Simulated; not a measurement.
# In3AgO4: one candidate structure, part 2 of 3

Where does In3AgO4 go from the start given, Tl3VS4 type (I-43m, No. 217)?

DFT PBE, scalar-relativistic, plane waves, PAW.

## (3) Rough relaxation on the coarse mesh

Contents of input.yaml:

```yaml
crystal:
  lattice:
    - [-3.2983189375, 3.2983189375, 3.2983189375]
    - [3.2983189375, -3.2983189375, 3.2983189375]
    - [3.2983189375, 3.2983189375, -3.2983189375]
  atoms:
    - { symbol: In, position: [0.0, 0.5, 0.5] }
    - { symbol: In, position: [0.5, 0.0, 0.5] }
    - { symbol: In, position: [0.5, 0.5, 0.0] }
    - { symbol: Ag, position: [0.0, 0.0, 0.0] }
    - { symbol: O, position: [0.334, 0.334, 0.334] }
    - { symbol: O, position: [0.666, 0.0, 0.0] }
    - { symbol: O, position: [0.0, 0.0, 0.666] }
    - { symbol: O, position: [0.0, 0.666, 0.0] }
basis:
  ecutwfc: 420
kpoints:
  mp_grid: { grid: [4, 4, 4] }
hamiltonian:
  xc: pbe
scf:
  occupations: { method: gaussian, width: 0.1 }
  lower_state_search: "off"
output:
  forces: true
  stress: true
  eigenvalues: true
relax:
  adjacent_minimum: "off"
  f_tol: 0.04
  max_steps: 70
  cell: { stress_tol: 0.4 }
```

The run is started by

```console
> dft run input.yaml --threads 1 --pin off --max-ram 2560MiB --backend cpu --events-out ev --progress --plain --runs-dir out
```

Log:

```text
Warning: RAYON_NUM_THREADS=1 ignored (pool sized by the plan → 1); use --threads N
Engine: dft, aarch64-unknown-linux-gnu
Pseudopotentials: kind: paw
Pseudopotential: In, paw, valence charge 13, recommended cutoff 420 eV (normal), In.paw
Pseudopotential: Ag, paw, valence charge 19, recommended cutoff 420 eV (normal), Ag.paw
Pseudopotential: O, paw, valence charge 6, recommended cutoff 420 eV (normal), O.paw
Functional definition: PBE
  parameter kappa = 0.804
  parameter beta = 0.06672455060314922
  exchange = pbe_x(kappa = kappa, mu = beta*pi^2/3)
  correlation = pbe_c(beta = beta)
Crystal: 8 atoms, lattice volume = 143.528 Å³
Basis set: ecut = 420 eV, 2779 PW (Γ), exchange–correlation on 80×80×80 points (8 copies of the dense FFT grid, shifted against one another)
Bands: 50, of which v1, the nominal top of the filled ones, is band 41 counted from 1 (40 counted from 0)
Symmetry: 24 space group operations
Space group: I-43m (ITA 217), of the structure as read, at distance tolerance 5.2e-5 Å
k-points: 8 of 64 (time reversal used)
Non-local potential: In, projectors of the file, l = 0: 2, l = 1: 2, l = 2: 2, l = 3: 2
Non-local potential: Ag, projectors of the file, l = 0: 3, l = 1: 2, l = 2: 2, l = 3: 1
Non-local potential: O, projectors of the file, l = 0: 2, l = 1: 2, l = 2: 1
PAW form: soft (Blöchl's): semilocal exchange-correlation on the pseudo side does not see the compensation charge
PAW one-centre angular grid: In, 590 points (default); XC on 64 Gauss nodes
PAW one-centre angular grid: Ag, 590 points (default); XC on 64 Gauss nodes
PAW one-centre angular grid: O, 110 points (default); XC on 64 Gauss nodes
Initial density: superposition of atomic densities (neutral atoms: chi_scale 0, normalization atom), corrected by the library's trained network
Initial wavefunctions: pseudopotential atomic-orbital guess
Functional: x = pbe(κ = 0.804, μ = 0.2195149727645171), c = pbe(β = 0.06672455060314922)
SCF iter   1: F=—  HF=-26643.379789 eV  |F-HF|=—  |Δ(HF+E_count)|=         —  Δρ=1.16e-2  dr2=3.37e-1  ethr=1.77e-3  ⟨swp⟩=5.9  Hψ=1410  notcnv=0  defer=3
preconditioner: auto → Kerker (q_TF=auto, 2.485 Å⁻¹)  [metal: Δε(μ)=0.081 eV  Ē_g=12.739 eV  σ=0.100 eV  W_gap=0.38  n_scr=42 (ndim 8)  ℏωp=26.7 eV  f_vac=0.001  D(μ)=5.90/eV (n_scr^D=54)]
SCF iter   2: F=—  HF=-26643.340378 eV  |F-HF|=—  |Δ(HF+E_count)|=   3.94e-2  Δρ=4.45e-3  dr2=6.24e-2  ethr=4.11e-4  ⟨swp⟩=1.5  Hψ=469  notcnv=0  defer=4
SCF iter   3: F=—  HF=-26643.330752 eV  |F-HF|=—  |Δ(HF+E_count)|=   9.63e-3  Δρ=1.42e-3  dr2=5.15e-3  ethr=7.61e-5  ⟨swp⟩=1.0  Hψ=385  notcnv=0  defer=4
SCF iter   4: F=—  HF=-26643.329760 eV  |F-HF|=—  |Δ(HF+E_count)|=   9.92e-4  Δρ=2.97e-4  dr2=2.06e-4  ethr=6.28e-6  ⟨swp⟩=2.2  Hψ=446  notcnv=0  defer=4
SCF iter   5: F=—  HF=-26643.329730 eV  |F-HF|=—  |Δ(HF+E_count)|=   2.98e-5  Δρ=9.27e-5  dr2=1.83e-5  ethr=2.51e-7  ⟨swp⟩=2.5  Hψ=656  notcnv=0  defer=4
SCF iter   6: F=—  HF=-26643.329729 eV  |F-HF|=—  |Δ(HF+E_count)|=   1.17e-6  Δρ=2.79e-5  dr2=1.87e-6  ethr=2.23e-8  ⟨swp⟩=1.8  Hψ=544  notcnv=0  defer=4
SCF iter   7: F=—  HF=-26643.329730 eV  |F-HF|=—  |Δ(HF+E_count)|=   1.01e-6  Δρ=1.09e-5  dr2=1.97e-7  ethr=2.28e-9  ⟨swp⟩=3.0  Hψ=683  notcnv=0  defer=4
SCF iter   8: F=-26643.329730 eV  HF=-26643.329730 eV  |F-HF|=1.18e-8  |Δ(HF+E_count)|=   2.20e-7  Δρ=3.28e-6  dr2=1.34e-8  ethr=1.22e-10  ⟨swp⟩=9.4  Hψ=1475  notcnv=0
SCF 1 converged in 8 iterations: F = -26643.329730 eV  dr2 = 1.34e-8
relax step   1: F+E_penalty+E_count = -26643.32973035 eV  Δ(F+E_penalty+E_count) = +0.000e0 eV  max|allowed force component| = 1.591e0 eV/Å  Δτ_max = 0.0000 Å  P = +3.459 GPa  Ω = 143.528 Å³  (8 SCF iters, dr2 threshold 1.00e-7 eV, accepted)
Crystal: 8 atoms, lattice volume = 123.537 Å³
Basis set: ecut = 420 eV, 2347 PW (Γ), exchange–correlation on 80×80×80 points (8 copies of the dense FFT grid, shifted against one another)
Initial density: handed on by an earlier stage of this run
Initial wavefunctions: those handed on with the density
SCF iter   1: F=—  HF=-26645.106047 eV  |F-HF|=—  |Δ(HF+E_count)|=         —  Δρ=4.06e-2  dr2=2.64e0  ethr=3.10e-3  ⟨swp⟩=7.6  Hψ=1643  notcnv=0  defer=8
preconditioner: auto → Resta (q_TF=auto, 2.548 Å⁻¹)  ε∞=5.6  [insulator: Δε(μ)=0.197 eV  Ē_g=13.340 eV  σ=0.100 eV  W_gap=0.69  n_scr=42 (ndim 8)  ℏωp=28.7 eV  f_vac=0.000  D(μ)=2.17/eV (n_scr^D=12)  ε∞_Penn≈5.6]
SCF iter   2: F=—  HF=-26644.687337 eV  |F-HF|=—  |Δ(HF+E_count)|=   4.19e-1  Δρ=1.12e-2  dr2=1.97e-1  ethr=3.10e-3  ⟨swp⟩=2.0  Hψ=509  notcnv=0  defer=21
preconditioner: auto → Kerker (q_TF=auto, 2.548 Å⁻¹)  [metal: Δε(μ)=0.092 eV  Ē_g=13.274 eV  σ=0.100 eV  W_gap=0.44  n_scr=42 (ndim 8)  ℏωp=28.7 eV  f_vac=0.000  D(μ)=3.74/eV (n_scr^D=18)]
SCF iter   3: F=—  HF=-26644.654675 eV  |F-HF|=—  |Δ(HF+E_count)|=   3.27e-2  Δρ=4.27e-3  dr2=1.80e-2  ethr=2.40e-4  ⟨swp⟩=1.6  Hψ=388  notcnv=0  defer=22
SCF iter   4: F=—  HF=-26644.652131 eV  |F-HF|=—  |Δ(HF+E_count)|=   2.54e-3  Δρ=1.53e-3  dr2=6.64e-3  ethr=2.19e-5  ⟨swp⟩=2.0  Hψ=703  notcnv=0  defer=22
SCF iter   5: F=—  HF=-26644.651783 eV  |F-HF|=—  |Δ(HF+E_count)|=   3.47e-4  Δρ=1.40e-3  dr2=3.16e-3  ethr=8.09e-6  ⟨swp⟩=2.0  Hψ=479  notcnv=0  defer=22
SCF iter   6: F=—  HF=-26644.651448 eV  |F-HF|=—  |Δ(HF+E_count)|=   3.35e-4  Δρ=2.57e-4  dr2=7.81e-5  ethr=3.85e-6  ⟨swp⟩=1.0  Hψ=389  notcnv=0  defer=22
SCF iter   7: F=—  HF=-26644.651438 eV  |F-HF|=—  |Δ(HF+E_count)|=   1.04e-5  Δρ=6.01e-5  dr2=4.67e-6  ethr=9.52e-8  ⟨swp⟩=2.0  Hψ=471  notcnv=0  defer=22
SCF iter   8: F=-26644.651438 eV  HF=-26644.651438 eV  |F-HF|=5.17e-8  |Δ(HF+E_count)|=   4.42e-7  Δρ=1.42e-5  dr2=4.49e-7  ethr=9.76e-10  ⟨swp⟩=9.9  Hψ=1626  notcnv=0
SCF 2 converged in 8 iterations: F = -26644.651438 eV  dr2 = 4.49e-7
relax step   2: F+E_penalty+E_count = -26644.65143844 eV  Δ(F+E_penalty+E_count) = -1.322e0 eV  max|allowed force component| = 1.338e0 eV/Å  Δτ_max = 0.1808 Å  P = +5.001 GPa  Ω = 123.537 Å³  energy of the carried Pulay correction = +5.123e-2 eV  (8 SCF iters, dr2 threshold 8.00e-7 eV, accepted)
Crystal: 8 atoms, lattice volume = 123.915 Å³
Basis set: ecut = 420 eV, 2491 PW (Γ), exchange–correlation on 80×80×80 points (8 copies of the dense FFT grid, shifted against one another)
iter 1 solved again at ethr=2.13e-3 eV; its pass at ethr=3.10e-3 eV (dr2=1.75e0 eV) is discarded
SCF iter   1: F=—  HF=-26646.179093 eV  |F-HF|=—  |Δ(HF+E_count)|=         —  Δρ=3.37e-2  dr2=1.75e0  ethr=2.13e-3  ⟨swp⟩=1.5  Hψ=1777  notcnv=0
preconditioner: auto → Kerker (q_TF=auto, 2.547 Å⁻¹)  [metal: Δε(μ)=0.041 eV  Ē_g=13.115 eV  σ=0.100 eV  W_gap=0.23  n_scr=42 (ndim 8)  ℏωp=28.7 eV  f_vac=0.000  D(μ)=5.61/eV (n_scr^D=54)]
SCF iter   2: F=—  HF=-26645.856049 eV  |F-HF|=—  |Δ(HF+E_count)|=   3.23e-1  Δρ=1.46e-2  dr2=4.63e-1  ethr=2.13e-3  ⟨swp⟩=2.0  Hψ=533  notcnv=0
SCF iter   3: F=—  HF=-26645.754176 eV  |F-HF|=—  |Δ(HF+E_count)|=   1.02e-1  Δρ=4.52e-3  dr2=2.69e-2  ethr=5.65e-4  ⟨swp⟩=2.0  Hψ=502  notcnv=0  defer=16
SCF iter   4: F=—  HF=-26645.750552 eV  |F-HF|=—  |Δ(HF+E_count)|=   3.62e-3  Δρ=2.43e-3  dr2=2.05e-2  ethr=3.28e-5  ⟨swp⟩=2.0  Hψ=702  notcnv=0  defer=16
SCF iter   5: F=—  HF=-26645.747651 eV  |F-HF|=—  |Δ(HF+E_count)|=   2.90e-3  Δρ=1.36e-3  dr2=2.39e-3  ethr=2.50e-5  ⟨swp⟩=2.0  Hψ=441  notcnv=0  defer=16
SCF iter   6: F=—  HF=-26645.747424 eV  |F-HF|=—  |Δ(HF+E_count)|=   2.28e-4  Δρ=1.89e-4  dr2=5.71e-5  ethr=2.91e-6  ⟨swp⟩=2.0  Hψ=475  notcnv=0  defer=16
SCF iter   7: F=—  HF=-26645.747442 eV  |F-HF|=—  |Δ(HF+E_count)|=   1.78e-5  Δρ=1.42e-4  dr2=3.02e-5  ethr=6.96e-8  ⟨swp⟩=2.4  Hψ=597  notcnv=0  defer=17
SCF iter   8: F=—  HF=-26645.747440 eV  |F-HF|=—  |Δ(HF+E_count)|=   1.16e-6  Δρ=4.61e-5  dr2=4.09e-6  ethr=3.68e-8  ⟨swp⟩=1.9  Hψ=507  notcnv=0  defer=17
SCF iter   9: F=-26645.747440 eV  HF=-26645.747440 eV  |F-HF|=2.31e-8  |Δ(HF+E_count)|=   2.72e-7  Δρ=5.32e-6  dr2=4.21e-8  ethr=9.76e-10  ⟨swp⟩=9.8  Hψ=1581  notcnv=0
SCF 3 converged in 9 iterations: F = -26645.747440 eV  dr2 = 4.21e-8
relax step   3: F+E_penalty+E_count = -26645.74744013 eV  Δ(F+E_penalty+E_count) = -1.096e0 eV  max|allowed force component| = 5.214e-1 eV/Å  Δτ_max = 0.1948 Å  P = -4.772 GPa  Ω = 123.915 Å³  energy of the carried Pulay correction = +5.019e-2 eV  (9 SCF iters, dr2 threshold 8.00e-7 eV, accepted)
[... 11 lines left out ...]
relax step   4: F+E_penalty+E_count = -26646.67161415 eV  Δ(F+E_penalty+E_count) = -9.242e-1 eV  max|allowed force component| = 4.419e-1 eV/Å  Δτ_max = 0.1958 Å  P = +1.445 GPa  Ω = 109.055 Å³  energy of the carried Pulay correction = +9.343e-2 eV  (6 SCF iters, dr2 threshold 8.00e-7 eV, accepted)
[... 11 lines left out ...]
relax step   5: F+E_penalty+E_count = -26646.84234041 eV  Δ(F+E_penalty+E_count) = -1.707e-1 eV  max|allowed force component| = 1.224e-1 eV/Å  Δτ_max = 0.1914 Å  P = +7.260 GPa  Ω = 102.094 Å³  energy of the carried Pulay correction = +1.155e-1 eV  (6 SCF iters, dr2 threshold 8.00e-7 eV, accepted)
[... 11 lines left out ...]
relax step   6: F+E_penalty+E_count = -26646.91489279 eV  Δ(F+E_penalty+E_count) = -7.255e-2 eV  max|allowed force component| = 3.707e-3 eV/Å  Δτ_max = 0.1572 Å  P = -3.477 GPa  Ω = 110.547 Å³  energy of the carried Pulay correction = +8.885e-2 eV  (6 SCF iters, dr2 threshold 8.00e-7 eV, accepted)
[... 12 lines left out ...]
relax step   7: F+E_penalty+E_count = -26646.96496573 eV  Δ(F+E_penalty+E_count) = -5.007e-2 eV  max|allowed force component| = 4.894e-4 eV/Å  Δτ_max = 0.0246 Å  P = +0.143 GPa  Ω = 106.968 Å³  energy of the carried Pulay correction = +9.991e-2 eV  (6 SCF iters, dr2 threshold 8.00e-7 eV, accepted)
Basis set: ecut = 420 eV, 2093 PW (Γ), exchange–correlation on 72×72×72 points (8 copies of the dense FFT grid, shifted against one another)
Initial wavefunctions: pseudopotential atomic-orbital guess (no wavefunctions were taken with the density)
iter 1 solved again at ethr=1.60e-7 eV; its pass at ethr=3.10e-3 eV (dr2=1.31e-4 eV) is discarded
SCF iter   1: F=—  HF=-26646.934908 eV  |F-HF|=—  |Δ(HF+E_count)|=         —  Δρ=9.21e-4  dr2=1.21e-4  ethr=1.60e-7  ⟨swp⟩=3.0  Hψ=2414  notcnv=0
preconditioner: auto → Resta (q_TF=auto, 2.610 Å⁻¹)  ε∞=6.1  [insulator: Δε(μ)=0.152 eV  Ē_g=13.666 eV  σ=0.100 eV  W_gap=0.65  n_scr=42 (ndim 8)  ℏωp=30.9 eV  f_vac=0.000  D(μ)=3.59/eV (n_scr^D=18)  ε∞_Penn≈6.1]
SCF iter   2: F=—  HF=-26646.935049 eV  |F-HF|=—  |Δ(HF+E_count)|=   1.41e-4  Δρ=4.57e-4  dr2=2.75e-5  ethr=1.48e-7  ⟨swp⟩=2.4  Hψ=712  notcnv=0
SCF iter   3: F=—  HF=-26646.935121 eV  |F-HF|=—  |Δ(HF+E_count)|=   7.21e-5  Δρ=6.90e-5  dr2=1.21e-6  ethr=3.35e-8  ⟨swp⟩=2.0  Hψ=696  notcnv=0
SCF iter   4: F=—  HF=-26646.935137 eV  |F-HF|=—  |Δ(HF+E_count)|=   1.63e-5  Δρ=7.48e-6  dr2=2.93e-8  ethr=1.48e-9  ⟨swp⟩=2.0  Hψ=720  notcnv=0
iter 5 did not close the SCF: its close was put off for the readings that it lacked (scf_convergence_deferred on its scf_iter line)
SCF iter   5: F=-26646.935137 eV  HF=-26646.935137 eV  |F-HF|=4.37e-11  |Δ(HF+E_count)|=  7.86e-10  Δρ=1.60e-6  dr2=1.70e-9  ethr=3.57e-11  ⟨swp⟩=2.0  Hψ=719  notcnv=0
SCF iter   6: F=-26646.935137 eV  HF=-26646.935137 eV  |F-HF|=0.00e0  |Δ(HF+E_count)|=  6.18e-10  Δρ=2.82e-7  dr2=5.53e-11  ethr=2.07e-12  ⟨swp⟩=1.9  Hψ=1239  notcnv=0
SCF 8 converged in 6 iterations: F = -26646.935137 eV  dr2 = 5.53e-11
relax step   8: F+E_penalty+E_count = -26646.93513749 eV  Δ(F+E_penalty+E_count) = +2.983e-2 eV  max|allowed force component| = 2.454e-4 eV/Å  Δτ_max = 0.0000 Å  P = -0.391 GPa  Ω = 106.968 Å³  stress off target by 3.91e-1 GPa  SCF on the basis re-selected at this cell (its energy is not comparable with the rows above)  (6 SCF iters)
basis re-selected at this cell: Δ(F+E_penalty+E_count) = +2.983e-2 eV, ΔP = -0.534 GPa vs the last step (what re-selecting the basis moved, of the pressure what is left beyond the Pulay correction that the steps carried, after the strain that the cell walked since its last selection, with what the two solves' SCF thresholds leave and, on support functions, any second-order correction that the steps lacked; it is no measure of the basis error at this ecutwfc). The dense FFT grid was sized anew with the basis: this SCF ran on 36×36×36 points, the steps before it on 40×40×40, so part of this shift can come from that change (see relax.cell in the input reference). This SCF's stress stands 3.91e-1 GPa from its target on what of the cell is left free (relax.cell.stress_tol is 4.00e-1 GPa) and its largest allowed force component is 2.45e-4 eV/Å (relax.f_tol is 4.00e-2 eV/Å): within both
SCF converged after 6 iterations
Free energy (F): -26646.935137 eV
Harris-Foulkes:  -26646.935137 eV  (|F-HF|=0.00e0)
Internal energy: -26646.917253 eV  (E = F + TS)
E sigma→0 (E₀):  -26646.926195 eV
Entropy (-TS):   -0.017885 eV (-2.236 meV/atom)
Fermi energy:    12.611309 eV
--- Per-component energies (eV) ---
  E_band       = -197.932418
  E_kinetic    = 1946.110268
  E_local      = -6214.923393  (includes V_loc(G=0)·N_el)
  E_nonlocal   = 1381.411489
  E_hartree    = 2531.394636
  E_xc         = -1121.612979
  E_vxc        = -903.930983  (∫ρ·V_xc dr)
  E_paw        = -17001.829012  (= ΣΔE_a)
  E_vpaw       = -1469.398662  (= ΣTr[D̂ρ^β])
  E_aug_tail   = 0.009685  (compensation charges beyond the density's cutoff)
  E_ewald      = -8167.477947
  E_smearing   = -0.017885  (= −TS)
  E_closure    = -0.000000  (closes the sum)
  Σ components = -26646.935137   (vs F -26646.935137, Δ=0.00e0)
--- Forces (eV/Å), atoms counted from 1 ---
  atom   1  In    -0.00000000    -0.00000000    -0.00000000
  atom   2  In    -0.00000000     0.00000000     0.00000000
  atom   3  In    -0.00000000     0.00000000     0.00000000
  atom   4  Ag     0.00000000    -0.00000000     0.00000000
  atom   5  O      0.00024535     0.00024535     0.00024535
  atom   6  O      0.00024535    -0.00024535    -0.00024535
  atom   7  O     -0.00024535    -0.00024535     0.00024535
  atom   8  O     -0.00024535     0.00024535    -0.00024535
  max |Σ_I F_I| component: 1.05e-17 eV/Å
--- Stress (GPa, compression-positive) ---
       -0.391372       0.000000       0.000000
        0.000000      -0.391372       0.000000
       -0.000000       0.000000      -0.391372
  P = ⅓ Tr σ = -0.3914 GPa (-3.914 kbar)
--- Band table (eV; the first three rows and the last of 8) ---
  k-point 0: bands = ["-78.3069", "-41.8414", "-41.8414", "-41.8414", "-6.0309", "-5.2719", "-5.2719", "-5.2719", "-2.7987", "-2.7987", "-2.4910", "-2.2083", "-2.2083", "-2.2083", "-2.1317", "-2.1317", "-2.1317", "-2.1099", "-2.1099", "-1.8806", "-1.8806", "-1.8806", "-1.8603", "6.8630", "6.8630", "6.8630", "7.5280", "7.5280", "7.5280", "7.6240", "8.4404", "8.4404", "9.3440", "9.3440", "9.3440", "9.9658", "9.9658", "9.9658", "10.5209", "10.5209", "10.8247", "11.7216", "11.7216", "14.9997", "17.6377", "17.6377", "17.6377", "19.0749", "19.0749", "19.0749"]
  k-point 1: bands = ["-78.3069", "-41.8414", "-41.8414", "-41.8414", "-5.8513", "-5.2954", "-5.2207", "-5.1777", "-2.7674", "-2.6856", "-2.4485", "-2.3008", "-2.2429", "-2.2396", "-2.1916", "-2.1713", "-2.1560", "-2.1487", "-2.1471", "-2.0046", "-1.9862", "-1.9691", "-1.9588", "6.1379", "6.4670", "6.6924", "7.4138", "7.4812", "7.5695", "7.7695", "8.7229", "8.9443", "9.0360", "9.3349", "9.6106", "9.7627", "10.2125", "10.3070", "10.4809", "11.1560", "11.3302", "12.3699", "12.5746", "15.5389", "16.7727", "17.2035", "17.7302", "18.2502", "19.1388", "19.2380"]
  k-point 2: bands = ["-78.3069", "-41.8415", "-41.8414", "-41.8414", "-5.5197", "-5.4637", "-5.1664", "-5.0718", "-2.7391", "-2.4854", "-2.4223", "-2.3751", "-2.3270", "-2.3112", "-2.2983", "-2.2724", "-2.2556", "-2.1646", "-2.1331", "-2.1324", "-2.0516", "-2.0374", "-2.0140", "5.7823", "5.8672", "6.5454", "7.1156", "7.6779", "7.9456", "8.1548", "8.8439", "8.8525", "9.2494", "9.5457", "9.5586", "9.7479", "9.8859", "10.1736", "10.5172", "11.7611", "12.8238", "12.9265", "13.1747", "15.8461", "16.0440", "17.5077", "17.5903", "17.7574", "18.9498", "19.8048"]
  k-point 7: bands = ["-78.3069", "-41.8414", "-41.8414", "-41.8414", "-5.3112", "-5.3112", "-5.3112", "-4.5259", "-2.8646", "-2.6102", "-2.6102", "-2.5669", "-2.5669", "-2.5669", "-2.2770", "-2.2770", "-2.2770", "-2.2400", "-2.1006", "-2.1006", "-2.1006", "-1.9971", "-1.9971", "4.3208", "4.3208", "6.2431", "7.7863", "7.7863", "7.7863", "9.4868", "9.4868", "9.8728", "9.8728", "9.8728", "10.5319", "10.5319", "10.5319", "11.8165", "11.8165", "11.8165", "13.5022", "13.5022", "13.5022", "14.5343", "14.5343", "15.2004", "15.7491", "15.7491", "15.7491", "19.1241"]
--- Relaxed structure (7 steps of the walk, 7 accepted, 1 SCFs on fresh bases) ---
  F+E_penalty+E_count = -26646.93513749 eV   max|allowed force component| = 2.454e-4 eV/Å   (the final SCF, on the basis selected at the relaxed cell)
  cell:  # Å, volume = 106.9682 Å³
    - [-2.9904154346433534, 2.9904154346433534, 2.990415434643353]
    - [2.9904154346433534, -2.9904154346433534, 2.990415434643353]
    - [2.9904154346433534, 2.9904154346433534, -2.990415434643353]
  atoms:
    - { symbol: In, position: [-5.259417020755611e-19, 0.5, 0.5] }
    - { symbol: In, position: [0.5, 1.0190120477714006e-18, 0.5] }
    - { symbol: In, position: [0.5, 0.5, -3.188521568833089e-18] }
    - { symbol: Ag, position: [-5.259417020755611e-19, 1.0190120477713989e-18, -3.1885215688330913e-18] }
    - { symbol: O, position: [0.49073933706495776, 0.49073933706495776, 0.49073933706495776] }
    - { symbol: O, position: [0.5092606629350422, 0.0, 5.551115123125783e-17] }
    - { symbol: O, position: [0.0, 0.0, 0.5092606629350422] }
    - { symbol: O, position: [5.551115123125783e-17, 0.5092606629350424, 5.551115123125783e-17] }
```

Run time: 48 s. Hardware: 1 thread of Arm Neoverse V1, shared host; peak memory 0.39 GiB.

Step by step:

| step | energy from step 1 (eV/cell) | largest force component (eV/Å) | pressure (GPa) | volume (Å³) |
| --- | --- | --- | --- | --- |
| 1 | 0.0000 | 1.5915 | 3.46 | 143.53 |
| 2 | -1.3217 | 1.3383 | 5.00 | 123.54 |
| 3 | -2.4177 | 0.5214 | -4.77 | 123.92 |
| 4 | -3.3419 | 0.4419 | 1.44 | 109.05 |
| 5 | -3.5126 | 0.1224 | 7.26 | 102.09 |
| 6 | -3.5852 | 0.0037 | -3.48 | 110.55 |
| 7 | -3.6352 | 0.0005 | 0.14 | 106.97 |
| 8 | -3.6054 | 0.0002 | -0.39 | 106.97 |

Step 1 is the start. Step 8 repeats the geometry before it on a plane-wave basis chosen anew for that cell, so its energy need not be comparable with the rows above.

Lengths and angles in the start's conventional setting:

|  | before | after | change |
| --- | --- | --- | --- |
| a (Å) | 6.597 | 5.981 | -9.3 % |
| b (Å) | 6.597 | 5.981 | -9.3 % |
| c (Å) | 6.597 | 5.981 | -9.3 % |
| volume (Å³/atom) | 17.94 | 13.37 | -25.5 % |
| shortest distance (Å) | 1.908 | 2.542 | +33.2 % |
| space group (0.01 Å) | I-43m | I-43m | same |

Forces and stress were held to the start's 24 operations: a distortion of lower symmetry was not tested.

(Part 2 of 3 ends here.)
